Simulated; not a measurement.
# Sn5GeO6: further runs on a relaxed guess, part 3 of 3

Aim: for this structure of Sn5GeO6, see whether it has a gap, which orbitals make up the states near it and how charge is shared, tighten the relaxation and compute its phonons.

DFT PBE, scalar-relativistic, plane waves, PAW.

### 4 Phonons at the zone centre

input.yaml

```yaml
crystal:
  lattice:
    - [3.8298778534, 0.0, 0.0]
    - [0.0, 3.8298778534, 0.0]
    - [0.0, 0.0, 14.9856284014]
  atoms:
    - { symbol: Sn, position: [0.5, 0.5, 0.0707716512] }
    - { symbol: Sn, position: [0.5, 0.5, 0.4096318434] }
    - { symbol: Sn, position: [0.5, 0.5, 0.7511565137] }
    - { symbol: Sn, position: [0.0, 0.0, 0.2531802991] }
    - { symbol: Sn, position: [0.0, 0.0, 0.594410882] }
    - { symbol: Ge, position: [0.0, 0.0, 0.9281248184] }
    - { symbol: O, position: [0.0, 0.5, 0.9925513576] }
    - { symbol: O, position: [0.0, 0.5, 0.3313113275] }
    - { symbol: O, position: [0.0, 0.5, 0.6724993112] }
    - { symbol: O, position: [0.5, 0.0, 0.9925513576] }
    - { symbol: O, position: [0.5, 0.0, 0.3313113275] }
    - { symbol: O, position: [0.5, 0.0, 0.6724993112] }
basis:
  ecutwfc: 420
kpoints:
  mp_grid: { grid: [8, 8, 2] }
hamiltonian:
  xc: pbe
scf:
  occupations: { method: fixed }
output:
  eigenvalues: true
phonons:
  method: dfpt
  dielectric: true
  rigid_motions: translations
```

The run is started by

```sh
dft run input.yaml --threads 1 --pin off --max-ram 2560MiB --backend cpu --events-out ev --progress --plain --runs-dir out
```

Output:

```text
Warning: RAYON_NUM_THREADS=1 ignored (pool sized by the plan → 1); use --threads N
Engine: dft, x86_64-unknown-linux-gnu
Pseudopotentials: kind: paw
Pseudopotential: Sn, paw, valence charge 14, recommended cutoff 420 eV (normal), Sn.paw
Pseudopotential: Ge, paw, valence charge 14, recommended cutoff 420 eV (normal), Ge.paw
Pseudopotential: O, paw, valence charge 6, recommended cutoff 420 eV (normal), O.paw
Functional definition: PBE
  parameter kappa = 0.804
  parameter beta = 0.06672455060314922
  exchange = pbe_x(kappa = kappa, mu = beta*pi^2/3)
  correlation = pbe_c(beta = beta)
Crystal: 12 atoms, lattice volume = 219.809 Å³
Basis set: ecut = 420 eV, 4275 PW (Γ), exchange–correlation on 54×54×216 points (8 copies of the dense FFT grid, shifted against one another)
Bands: 72, of which v1, the nominal top of the filled ones, is band 60 counted from 1 (59 counted from 0)
Symmetry: 8 space group operations
k-points: 68 of 128 (irreducible under 1 space group operation, time reversal used)
Non-local potential: Sn, projectors of the file, l = 0: 2, l = 1: 2, l = 2: 2, l = 3: 2
Non-local potential: Ge, projectors of the file, l = 0: 2, l = 1: 2, l = 2: 3, l = 3: 1
Non-local potential: O, projectors of the file, l = 0: 2, l = 1: 2, l = 2: 1
PAW form: soft (Blöchl's): semilocal exchange-correlation on the pseudo side does not see the compensation charge
PAW one-centre angular grid: Sn, 590 points (default); XC on 64 Gauss nodes
PAW one-centre angular grid: Ge, 590 points (default); XC on 64 Gauss nodes
PAW one-centre angular grid: O, 110 points (default); XC on 64 Gauss nodes
Initial density: superposition of atomic densities (neutral atoms: chi_scale 0, normalization atom), corrected by the library's trained network
Initial wavefunctions: pseudopotential atomic-orbital guess
Functional: x = pbe(κ = 0.804, μ = 0.2195149727645171), c = pbe(β = 0.06672455060314922)
SCF iter   1: F=—  HF=-37820.462276 eV  |F-HF|=—  |Δ(HF+E_count)|=         —  Δρ=1.71e-3  dr2=2.03e-2  ethr=1.77e-3  ⟨swp⟩=5.0  Hψ=17579  notcnv=0  defer=616
preconditioner: auto → Resta (q_TF=auto, 2.466 Å⁻¹)  ε∞=3.3  [insulator: Δε(μ)=0.703 eV  Ē_g=18.225 eV  n_scr=58 (ndim 8)  ℏωp=27.4 eV  f_vac=0.033  ε∞_Penn≈3.3]
SCF iter   2: F=—  HF=-37820.460802 eV  |F-HF|=—  |Δ(HF+E_count)|=   1.47e-3  Δρ=1.02e-3  dr2=2.17e-3  ethr=1.69e-5  ⟨swp⟩=2.7  Hψ=7720  notcnv=0  defer=680
SCF iter   3: F=—  HF=-37820.461637 eV  |F-HF|=—  |Δ(HF+E_count)|=   8.34e-4  Δρ=5.43e-4  dr2=5.95e-4  ethr=1.81e-6  ⟨swp⟩=2.0  Hψ=8730  notcnv=0  defer=680
SCF iter   4: F=—  HF=-37820.461856 eV  |F-HF|=—  |Δ(HF+E_count)|=   2.19e-4  Δρ=2.88e-4  dr2=1.79e-4  ethr=4.96e-7  ⟨swp⟩=2.0  Hψ=8728  notcnv=0  defer=680
SCF iter   5: F=—  HF=-37820.461891 eV  |F-HF|=—  |Δ(HF+E_count)|=   3.56e-5  Δρ=6.66e-5  dr2=1.27e-5  ethr=1.49e-7  ⟨swp⟩=2.0  Hψ=6542  notcnv=0  defer=400
SCF iter   6: F=—  HF=-37820.461896 eV  |F-HF|=—  |Δ(HF+E_count)|=   4.77e-6  Δρ=2.80e-5  dr2=1.47e-6  ethr=1.06e-8  ⟨swp⟩=2.0  Hψ=8594  notcnv=0  defer=382
SCF iter   7: F=—  HF=-37820.461760 eV  |F-HF|=—  |Δ(HF+E_count)|=   1.36e-4  Δρ=9.36e-6  dr2=1.99e-7  ethr=1.23e-9  ⟨swp⟩=2.0  Hψ=8594  notcnv=0  defer=382
SCF iter   8: F=—  HF=-37820.461761 eV  |F-HF|=—  |Δ(HF+E_count)|=   2.54e-7  Δρ=6.11e-6  dr2=8.13e-8  ethr=1.66e-10  ⟨swp⟩=2.0  Hψ=6382  notcnv=0  defer=382
SCF iter   9: F=—  HF=-37820.461761 eV  |F-HF|=—  |Δ(HF+E_count)|=  8.29e-10  Δρ=1.72e-6  dr2=6.03e-9  ethr=6.78e-11  ⟨swp⟩=2.0  Hψ=6382  notcnv=0  defer=382
SCF iter  10: F=—  HF=-37820.461761 eV  |F-HF|=—  |Δ(HF+E_count)|=   3.73e-9  Δρ=5.83e-7  dr2=6.92e-10  ethr=5.02e-12  ⟨swp⟩=2.0  Hψ=6310  notcnv=0  defer=382
SCF iter  11: F=—  HF=-37820.461761 eV  |F-HF|=—  |Δ(HF+E_count)|=  8.44e-10  Δρ=4.36e-7  dr2=4.13e-10  ethr=1.00e-12  ⟨swp⟩=2.0  Hψ=6468  notcnv=0  defer=382
SCF iter  12: F=-37820.461761 eV  HF=-37820.461761 eV  |F-HF|=1.46e-11  |Δ(HF+E_count)|=  2.18e-11  Δρ=8.99e-8  dr2=2.17e-11  ethr=1.00e-12  ⟨swp⟩=13.0  Hψ=31040  notcnv=0
SCF 1 converged in 12 iterations: F = -37820.461761 eV  dr2 = 2.17e-11
DFPT response loops at Γ: preconditioner auto → Resta (q_TF=auto, 2.466 Å⁻¹)  ε∞=9.2 (no band partly filled); β = 1.00, the filter's whole step (`scf.mixing.beta` (0.50) is not read by the response loops at its default; to damp them type it under 1.00, their step now; it binds the ground state too); Broyden in place of MSR1
the run's response loops start from zero, take more passes and end by a threshold: the memory limit or budget leaves too little room for the subspace of the ground state's own states beside the solves, or none could be made (phonons.method)
WARN: field response: the 8×8×2 k-mesh looks too coarse for the field response at k = (0.0000, 0.0000, -0.5000), direct gap 1.423 eV: take ε∞, Z* and everything formed from them as unconverged in the mesh. The response there varies over an interband length of 2.40 Å as this mesh's differences read it, which a coarse mesh reads short; the mesh's real-space period, 30.0 Å, is under 14 times that, 33.6 Å: for the points inside a basis there was no room: the run's memory limit does not hold the making of the basis; else type a denser kpoints.mp_grid, and compare
```

It took 30 min on 1 thread of Intel Xeon Platinum 8488C (Sapphire Rapids), shared host.

Time ran out before the run ended; nothing from it is used below.

### 5 Summary of results

The summary covers parts 1 to 3.

| quantity | value |
| --- | --- |
| gap | 0.69 eV, indirect on the path |

In words: It has a gap of 0.69 eV, with the valence top between M and Γ and the conduction bottom at M on the path. Of the projected weight, the top eV of the valence band is O 2p (43 %) and Sn 5s (34 %), and the lowest eV of the conduction band Sn 5p (61 %) and Ge 4p (13 %).
